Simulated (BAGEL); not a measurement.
# CH3NOSi (SMILES O=C=N[SiH3]): HF/def2-SVPD (density fitting with qzvpp-jkfit)

Aim: the energy change on altering one bond length of CH3NOSi at HF/def2-SVPD (density fitting with qzvpp-jkfit), from 2 runs. 

Program for the calculation: BAGEL 1.2.2.

5 further runs of the same task are left out: 4 that didn't finish, 1 set aside as unsound or not needed. Runs told in other sessions of the task aren't counted.

## Step 1: Starting point

CH3NOSi: 7 atoms, total charge 0, spin state singlet. As SMILES, `O=C=N[SiH3]`. The shape is that of a PBE0-D4/def2-TZVP optimisation.

Bond lengths: O1–C2 1.165 Å, C2–N3 1.190 Å, N3–Si4 1.705 Å, Si4–H5 1.482 Å, Si4–H6 1.482 Å, Si4–H7 1.482 Å. Angles: O1–C2–N3 180.0°, C2–N3–Si4 179.9°, N3–Si4–H5 108.9°, N3–Si4–H6 108.9°, N3–Si4–H7 108.9°, H5–Si4–H6 110.0°, H5–Si4–H7 110.0°, H6–Si4–H7 110.0°.

## Step 2: A single-point energy at HF/def2-SVPD (density fitting with qzvpp-jkfit)

Contents of calc.json:

```json
{ "bagel": [

{
  "title": "molecule",
  "basis": "def2-svpd.json",
  "df_basis": "qzvpp-jkfit",
  "angstrom": true,
  "geometry": [
    { "atom": "O", "xyz": [       1.158900,      -2.416100,       1.429200 ] },
    { "atom": "C", "xyz": [       0.716600,      -1.490800,       0.876400 ] },
    { "atom": "N", "xyz": [       0.264700,      -0.545500,       0.311400 ] },
    { "atom": "Si", "xyz": [      -0.383100,       0.810100,      -0.495400 ] },
    { "atom": "H", "xyz": [       0.728400,       1.598400,      -1.077200 ] },
    { "atom": "H", "xyz": [      -1.134700,       1.634700,       0.479400 ] },
    { "atom": "H", "xyz": [      -1.289500,       0.341100,      -1.569500 ] }
  ]
},

{
  "title": "hf"
},

{
  "title": "print",
  "file": "orbitals.molden",
  "orbitals": true
}

]}
```

The basis set def2-SVPD is read from a file made from the Basis Set Exchange's data (not shown).

Launch:

```bash
$ BAGEL_NUM_THREADS=1 BAGEL calc.json > calc.out
```

Output:

```text
* using 1 threads per process

  ===============================================================
  ===============================================================

  *** Geometry ***

  { "atom" : "O", "xyz" : [      2.190004,     -4.565767,      2.700797 ] },
  { "atom" : "C", "xyz" : [      1.354178,     -2.817204,      1.656156 ] },
  { "atom" : "N", "xyz" : [      0.500211,     -1.030846,      0.588461 ] },
  { "atom" : "Si", "xyz" : [     -0.723954,      1.530867,     -0.936170 ] },
  { "atom" : "H", "xyz" : [      1.376477,      3.020538,     -2.035613 ] },
  { "atom" : "H", "xyz" : [     -2.144272,      3.089135,      0.905935 ] },
  { "atom" : "H", "xyz" : [     -2.436802,      0.644586,     -2.965925 ] },

  Number of auxiliary basis functions:      411

  Since a DF basis is specified, we compute 2- and 3-index integrals:
    o Being stored without compression. Storage requirement is 0.041 GB

  Number of basis functions:      111
  Number of electrons      :       38

    * METHOD: MOLECULE                             0.15

  *** RHF ***

  === Nuclear Repulsion ===
   138.6223918367

      * DIIS with orbital gradients will be used.

  === RHF iteration (def2-svpd.json) ===
      0       -457.50825975          0.01536418           0.05
      1       -457.62111135          0.01148033           0.06
      2       -457.68944275          0.00179111           0.06
      3       -457.69114012          0.00090315           0.06
      4       -457.69162845          0.00016878           0.06
      5       -457.69164505          0.00003904           0.06
      6       -457.69164635          0.00001049           0.05
      7       -457.69164649          0.00000281           0.06
      8       -457.69164650          0.00000140           0.06
      9       -457.69164650          0.00000050           0.05
     10       -457.69164650          0.00000020           0.05
     11       -457.69164650          0.00000006           0.06
     12       -457.69164650          0.00000002           0.06
     13       -457.69164650          0.00000001           0.06
    * SCF iteration converged.

    * Permanent dipole moment:
           (    0.356278,    -0.745327,     0.444160) a.u.

    * METHOD: HF                                   0.91

    * METHOD: PRINT                                0.02

  ===============================================================
```

Run time: 1.2 s. Hardware: 1 thread of Arm Neoverse V2, shared host; peak memory 0.12 GiB.

## Step 3: The distorted shape at the same level

Contents of hf.json:

```json
{ "bagel": [

{
  "title": "molecule",
  "basis": "def2-svpd.json",
  "df_basis": "qzvpp-jkfit",
  "angstrom": true,
  "geometry": [
    { "atom": "O", "xyz": [       1.689674,      -3.526490,       2.092578 ] },
    { "atom": "C", "xyz": [       0.716600,      -1.490800,       0.876400 ] },
    { "atom": "N", "xyz": [       0.264700,      -0.545500,       0.311400 ] },
    { "atom": "Si", "xyz": [      -0.383100,       0.810100,      -0.495400 ] },
    { "atom": "H", "xyz": [       0.728400,       1.598400,      -1.077200 ] },
    { "atom": "H", "xyz": [      -1.134700,       1.634700,       0.479400 ] },
    { "atom": "H", "xyz": [      -1.289500,       0.341100,      -1.569500 ] }
  ]
},

{ "title": "hf" },

{ "title": "print", "file": "orbitals.molden", "orbitals": true }

]}
```

The basis set def2-SVPD is read from a file made from the Basis Set Exchange's data (not shown).

Launch:

```bash
$ BAGEL_NUM_THREADS=1 BAGEL hf.json > hf.out
```

Output:

```text
* using 1 threads per process

  ===============================================================
  ===============================================================

  *** Geometry ***

  { "atom" : "O", "xyz" : [      3.193021,     -6.664100,      3.954399 ] },
  { "atom" : "C", "xyz" : [      1.354178,     -2.817204,      1.656156 ] },
  { "atom" : "N", "xyz" : [      0.500211,     -1.030846,      0.588461 ] },
  { "atom" : "Si", "xyz" : [     -0.723954,      1.530867,     -0.936170 ] },
  { "atom" : "H", "xyz" : [      1.376477,      3.020538,     -2.035613 ] },
  { "atom" : "H", "xyz" : [     -2.144272,      3.089135,      0.905935 ] },
  { "atom" : "H", "xyz" : [     -2.436802,      0.644586,     -2.965925 ] },

  Number of auxiliary basis functions:      411

  Since a DF basis is specified, we compute 2- and 3-index integrals:
    o Being stored without compression. Storage requirement is 0.041 GB

  Number of basis functions:      111
  Number of electrons      :       38

    * METHOD: MOLECULE                             0.14

  *** RHF ***

  === Nuclear Repulsion ===
   117.7150645902

      * DIIS with orbital gradients will be used.

  === RHF iteration (def2-svpd.json) ===
      0       -456.42074838          0.02957929           0.05
      1       -449.60908950          0.05477054           0.05
      2       -456.46800878          0.02951340           0.05
      3       -456.39987488          0.02964181           0.05
      4       -456.39958912          0.02954786           0.05
      5       -456.43118474          0.02914102           0.05
      6       -456.34820305          0.03135703           0.05
      7       -449.93115839          0.06521302           0.05
      8       -456.83024021          0.02341734           0.05
      9       -457.01703281          0.02050198           0.05
     10       -457.25397885          0.01384469           0.05
     11       -457.39759736          0.00629762           0.05
     12       -457.43379476          0.00218797           0.05
     13       -457.43772057          0.00038978           0.05
     14       -457.43788792          0.00005315           0.05
     15       -457.43789092          0.00001594           0.05
     16       -457.43789118          0.00000458           0.05
     17       -457.43789121          0.00000116           0.05
     18       -457.43789122          0.00000046           0.05
     19       -457.43789122          0.00000026           0.05
     20       -457.43789122          0.00000022           0.05
     21       -457.43789122          0.00000021           0.05
     22       -457.43789122          0.00000020           0.05
     23       -457.43789122          0.00000014           0.05
     24       -457.43789122          0.00000004           0.05
     25       -457.43789122          0.00000001           0.05
     26       -457.43789122          0.00000001           0.05
    * SCF iteration converged.

    * Permanent dipole moment:
           (    0.485322,    -1.015287,     0.605282) a.u.

    * METHOD: HF                                   1.55

    * METHOD: PRINT                                0.02

  ===============================================================
```

It took 1.9 s on 1 thread of Arm Neoverse V2, shared host; peak memory 0.12 GiB.

## Step 4: Results

Level: HF/def2-SVPD (density fitting with qzvpp-jkfit).

```
                                                         quantity          value
                                        first shape: total energy  -457.69165 Eh
                                       first shape: dipole moment         2.38 D
                                         first shape: HOMO energy      -12.10 eV
                                         first shape: LUMO energy        2.11 eV
                                       first shape: HOMO–LUMO gap       14.21 eV
                                    distorted shape: total energy  -457.43789 Eh
                                   distorted shape: dipole moment         3.25 D
                                     distorted shape: HOMO energy      -13.24 eV
                                     distorted shape: LUMO energy        0.61 eV
                                   distorted shape: HOMO–LUMO gap       13.85 eV
energy change with the O1–C2 bond stretched from 1.165 to 2.563 Å       6.905 eV
```

What this shows: With the O1–C2 bond stretched from 1.165 to 2.563 Å the energy rises by 6.91 eV (159 kcal/mol). The first shape isn't relaxed at this level, so the change isn't measured from a minimum. A restricted reference can't describe the breaking bond well at this length.
